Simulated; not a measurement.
# TiB: one candidate of a structure search, part 3 of 3

The task: take a trial cell of TiB to zero force and stress.

DFT PBE, scalar-relativistic, plane waves, PAW.

## Step 7: What came out

This closing draws on all 3 parts. Changes of volume or cell count from the first structure of part 1.

```
                              quantity                                value
symmetry at the end (tolerance 0.05 Å)            layer group pmmm (No. 37)
                          relaxed cell  a = 2.083 Å, b = 4.477 Å, γ = 90.0°
                                  area                         4.66 Å²/atom
    thickness between outermost nuclei                               0.00 Å
              energy over the elements                        +1.94 eV/atom
                       gap on the mesh                         none (metal)
```

What this shows: The layer group pmmm (No. 37) is kept, and the area per atom shrinks by 16.9 % from the first guess. With a positive formation energy it can't be a ground state. No finished test with a distortion of lower symmetry is shown, so the end may be a saddle point. Other magnetic orders were not searched. The last relaxation has no spin, and with this many d or unpaired electrons a magnetic state may lie lower.

Time and hardware: 5 of the runs behind this (inputs of 2 atoms) needed 3.7 s to 2.9 min of wall time each (median 30 s), on one thread of Arm Neoverse V1. Among them: PBE single point (2 runs), 3.7 to 13 s each; PBE cell relaxation (2 runs), 36 s to 2.9 min each. This isn't a like-for-like benchmark. The hosts were shared, so the times are rough. The program was a development build.
